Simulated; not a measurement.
# Al2BAs3: what a guessed cell relaxes into

The task: take a trial cell of Al2BAs3 to zero force and stress.

Program: an electronic-structure code. Level of theory: DFT PBE, scalar-relativistic, plane waves, PAW. These are calculated values, not measurements.

## 1. The system as given

Symmetry: I-4m2, No. 119, tetragonal system. The conventional cell has a = 3.735 Å, b = 3.735 Å, c = 15.848 Å, α = 90.00°, β = 90.00°, γ = 90.00°. Al (site symmetry 2mm) has 4 As at 2.29 Å as nearest neighbours. B (site symmetry -4m2) has 4 As at 2.29 Å as nearest neighbours. As (site symmetry 2mm) is surrounded by 2 B at 2.29 Å and 2 Al at 2.29 Å. As (site symmetry -4m2) is surrounded by 4 Al at 2.29 Å.

As a file:

```
Al B As
1.0
    -1.86772    1.86772    7.92405
     1.86772   -1.86772    7.92405
     1.86772    1.86772   -7.92405
Al B As
2 1 3
Direct
  0.83333 0.83333 0.00000
  0.16667 0.16667 0.00000
  0.50000 0.50000 0.00000
  0.41667 0.91667 0.50000
  0.08333 0.58333 0.50000
  0.75000 0.25000 0.50000
```

The start is an ordering of an alloy on its end members' structure types: elements ordered on the sites of the AlAs type, B/Al on Al (I-4m2, No. 119).

## 2. The guess as it stands, on a coarse mesh

The input, input.yaml:

```yaml
crystal:
  lattice:
    - [-1.86771618, 1.86771618, 7.92404866]
    - [1.86771618, -1.86771618, 7.92404866]
    - [1.86771618, 1.86771618, -7.92404866]
  atoms:
    - { symbol: Al, position: [0.83333333, 0.83333333, 0.0] }
    - { symbol: Al, position: [0.16666667, 0.16666667, 0.0] }
    - { symbol: B, position: [0.5, 0.5, 0.0] }
    - { symbol: As, position: [0.41666667, 0.91666667, 0.5] }
    - { symbol: As, position: [0.08333333, 0.58333333, 0.5] }
    - { symbol: As, position: [0.75, 0.25, 0.5] }
basis:
  ecutwfc: 420
kpoints:
  mp_grid: { grid: [6, 6, 6] }
hamiltonian:
  xc: pbe
scf:
  occupations: { method: gaussian, width: 0.1 }
  lower_state_search: "off"
output:
  forces: true
  stress: true
  eigenvalues: true
```

The run is started by

```sh
$ dft run input.yaml --threads 1 --pin off --max-ram 2560MiB --backend cpu --events-out ev --progress --plain --runs-dir out
```

Output:

```text
Warning: RAYON_NUM_THREADS=1 ignored (pool sized by the plan → 1); use --threads N
basis.fft_grid_basis auto: the FFT boxes are laid along the combinations [[1, 0, 1], [0, 1, 1], [0, 0, 1]] of the cell's own vectors, 3.735, 3.735 and 8.353 Å long. The dense box has 25×25×60 points. Along the cell's own vectors, as sized, it would have 60×60×60, 5.76 times as many. Of the 8 symmetry operations that the crystal satisfies within crystal.symmetry.tolerance (time reversal apart; of a slab, those that keep its plane) the dense box along the cell's own vectors carries 8, and the one as laid loses 6 of those. basis.fft_grid_basis: typed keeps the cell's own vectors: state it where this run's energies or levels are differenced outside the engine with another run's, or held beside a run that keeps those vectors.
Engine: dft, x86_64-unknown-linux-gnu
Pseudopotentials: kind: paw
Pseudopotential: Al, paw, valence charge 3, recommended cutoff 420 eV (normal), Al.paw
Pseudopotential: B, paw, valence charge 3, recommended cutoff 420 eV (normal), B.paw
Pseudopotential: As, paw, valence charge 15, recommended cutoff 420 eV (normal), As.paw
Functional definition: PBE
  parameter kappa = 0.804
  parameter beta = 0.06672455060314922
  exchange = pbe_x(kappa = kappa, mu = beta*pi^2/3)
  correlation = pbe_c(beta = beta)
Crystal: 6 atoms, lattice volume = 110.568 Å³
Basis set: ecut = 420 eV, 2159 PW (Γ), FFT grids on a1+a3, a2+a3, a3, exchange–correlation on 50×50×120 points (8 copies of the dense FFT grid, shifted against one another)
Bands: 33, of which v1, the nominal top of the filled ones, is band 27 counted from 1 (26 counted from 0)
Symmetry: 8 space group operations
Space group: I-4m2 (ITA 119), of the structure as read, at distance tolerance 4.8e-5 Å
k-points: 30 of 216 (time reversal used)
Non-local potential: Al, projectors of the file, l = 0: 2, l = 1: 2, l = 2: 1
Non-local potential: B, projectors of the file, l = 0: 2, l = 1: 2, l = 2: 1
Non-local potential: As, projectors of the file, l = 0: 2, l = 1: 2, l = 2: 3, l = 3: 1
PAW form: soft (Blöchl's): semilocal exchange-correlation on the pseudo side does not see the compensation charge
PAW one-centre angular grid: Al, 110 points (default); XC on 64 Gauss nodes
PAW one-centre angular grid: B, 110 points (default); XC on 64 Gauss nodes
PAW one-centre angular grid: As, 590 points (default); XC on 64 Gauss nodes
Initial density: superposition of atomic densities (neutral atoms: chi_scale 0, normalization atom), corrected by the library's trained network
Initial wavefunctions: pseudopotential atomic-orbital guess
Functional: x = pbe(κ = 0.804, μ = 0.2195149727645171), c = pbe(β = 0.06672455060314922)
SCF iter   1: F=—  HF=-15799.005751 eV  |F-HF|=—  |Δ(HF+E_count)|=         —  Δρ=1.41e-3  dr2=4.59e-3  ethr=1.77e-3  ⟨swp⟩=6.4  Hψ=4320  notcnv=0
preconditioner: auto → Resta (q_TF=auto, 2.421 Å⁻¹)  ε∞=4.7  [insulator: Δε(μ)=1.052 eV  Ē_g=9.018 eV  σ=0.100 eV  W_gap=1.00  n_scr=26 (ndim 8)  ℏωp=17.3 eV  f_vac=0.004  D(μ)=0.00/eV (n_scr^D=0)  ε∞_Penn≈4.7]
SCF iter   2: F=—  HF=-15799.004195 eV  |F-HF|=—  |Δ(HF+E_count)|=   1.56e-3  Δρ=8.14e-4  dr2=1.42e-3  ethr=8.50e-6  ⟨swp⟩=1.4  Hψ=1247  notcnv=0
SCF iter   3: F=—  HF=-15799.004262 eV  |F-HF|=—  |Δ(HF+E_count)|=   6.67e-5  Δρ=2.40e-4  dr2=9.39e-5  ethr=2.62e-6  ⟨swp⟩=2.0  Hψ=1751  notcnv=0
automatic band count: iteration 3 solves 32 bands in place of 33: the levels show a gap, and the empty bands left out lie too high to hold charge; the band table lists the bands solved (type scf.n_extra_bands for more)
SCF iter   4: F=—  HF=-15799.004164 eV  |F-HF|=—  |Δ(HF+E_count)|=   9.75e-5  Δρ=1.35e-4  dr2=3.89e-5  ethr=1.74e-7  ⟨swp⟩=2.0  Hψ=1751  notcnv=0
SCF iter   5: F=—  HF=-15799.004149 eV  |F-HF|=—  |Δ(HF+E_count)|=   1.49e-5  Δρ=5.36e-5  dr2=7.46e-6  ethr=7.20e-8  ⟨swp⟩=3.0  Hψ=1751  notcnv=0
SCF iter   6: F=—  HF=-15799.004149 eV  |F-HF|=—  |Δ(HF+E_count)|=   2.81e-7  Δρ=1.92e-5  dr2=6.87e-7  ethr=1.38e-8  ⟨swp⟩=2.0  Hψ=1751  notcnv=0
SCF iter   7: F=-15799.004150 eV  HF=-15799.004150 eV  |F-HF|=1.90e-8  |Δ(HF+E_count)|=   3.61e-7  Δρ=4.99e-6  dr2=3.80e-8  ethr=1.85e-10  ⟨swp⟩=5.7  Hψ=4076  notcnv=0
SCF 1 converged in 7 iterations: F = -15799.004150 eV  dr2 = 3.80e-8
SCF converged after 7 iterations
Free energy (F): -15799.004150 eV
Harris-Foulkes:  -15799.004150 eV  (|F-HF|=1.90e-8)
Internal energy: -15799.004150 eV  (E = F + TS)
E sigma→0 (E₀):  -15799.004150 eV
Fermi energy:    8.862854 eV
--- Per-component energies (eV) ---
  E_band       = -726.532531
  E_kinetic    = 408.421726
  E_local      = -5848.293771  (includes V_loc(G=0)·N_el)
  E_nonlocal   = -1976.295298
  E_hartree    = 3171.392269
  E_xc         = -351.562237
  E_vxc        = -336.917222  (∫ρ·V_xc dr)
  E_paw        = -6520.953781  (= ΣΔE_a)
  E_vpaw       = 683.766174  (= ΣTr[D̂ρ^β])
  E_aug_tail   = 0.000019  (compensation charges beyond the density's cutoff)
  E_ewald      = -4681.713077
  E_smearing   = -0.000000  (= −TS)
  E_closure    = -0.000000  (closes the sum)
  Σ components = -15799.004150   (vs F -15799.004150, Δ=0.00e0)
--- Forces (eV/Å), atoms counted from 1 ---
  atom   1  Al    -0.00000000    -0.00000000     0.23529748
  atom   2  Al    -0.00000000    -0.00000000    -0.23529748
  atom   3  B     -0.00000000     0.00000000     0.00000000
  atom   4  As     0.00000000     0.00000000     3.54968312
  atom   5  As     0.00000000     0.00000000    -3.54968312
  atom   6  As     0.00000000    -0.00000000    -0.00000000
  max |Σ_I F_I| component: 4.45e-16 eV/Å
--- Stress (GPa, compression-positive) ---
       12.304475       0.000000       0.000000
        0.000000      12.304475       0.000000
        0.000000       0.000000      11.158237
  P = ⅓ Tr σ = 11.9224 GPa (119.224 kbar)
--- Band table (eV; the first three rows and the last of 30) ---
  k-point 0: bands = ["-26.6326", "-26.6325", "-26.6297", "-26.6297", "-26.5969", "-26.5969", "-26.5925", "-26.5916", "-26.5804", "-26.5801", "-26.4615", "-26.4604", "-26.4604", "-26.4439", "-26.4385", "-4.9245", "-3.2648", "-3.1203", "2.9944", "3.5798", "5.9142", "5.9142", "5.9275", "5.9275", "8.1239", "8.3356", "8.3356", "9.4110", "10.2586", "10.8327", "11.3443", "11.9031"]
  k-point 1: bands = ["-26.6317", "-26.6316", "-26.6303", "-26.6294", "-26.5975", "-26.5968", "-26.5927", "-26.5921", "-26.5794", "-26.5792", "-26.4608", "-26.4607", "-26.4600", "-26.4434", "-26.4389", "-4.4701", "-2.9991", "-2.8320", "2.5036", "3.1027", "4.7683", "4.7717", "5.9418", "6.0344", "6.3958", "7.1537", "7.2517", "10.9163", "11.3668", "12.0266", "12.4201", "13.0152"]
  k-point 2: bands = ["-26.6316", "-26.6299", "-26.6298", "-26.6289", "-26.5986", "-26.5968", "-26.5933", "-26.5931", "-26.5775", "-26.5774", "-26.4613", "-26.4612", "-26.4572", "-26.4424", "-26.4398", "-3.2565", "-2.4579", "-2.2498", "1.8709", "2.4946", "3.3524", "3.7629", "3.9467", "5.8873", "5.9208", "6.2654", "6.2779", "9.7828", "10.2375", "10.8703", "11.5741", "14.3449"]
  k-point 29: bands = ["-26.6327", "-26.6325", "-26.6297", "-26.6297", "-26.5969", "-26.5969", "-26.5925", "-26.5916", "-26.5804", "-26.5801", "-26.4615", "-26.4604", "-26.4604", "-26.4440", "-26.4385", "-4.6149", "-4.2771", "-2.1601", "1.6917", "5.4631", "5.4631", "5.7223", "6.4316", "6.9438", "6.9438", "7.4871", "7.4871", "9.6142", "10.0098", "10.6971", "11.2107", "12.8223"]
```

Wall time 8.6 s (1 thread of Intel Xeon Platinum 8259CL at 2.50GHz (Skylake/Cascade Lake), shared host); peak memory 0.4 GiB.

Read-out: pressure 11.9 GPa, largest force 3.55 eV/Å, gap on this mesh 1.05 eV. A guess like this is first relaxed loosely on the coarse mesh.

[end of part 1 of 3]
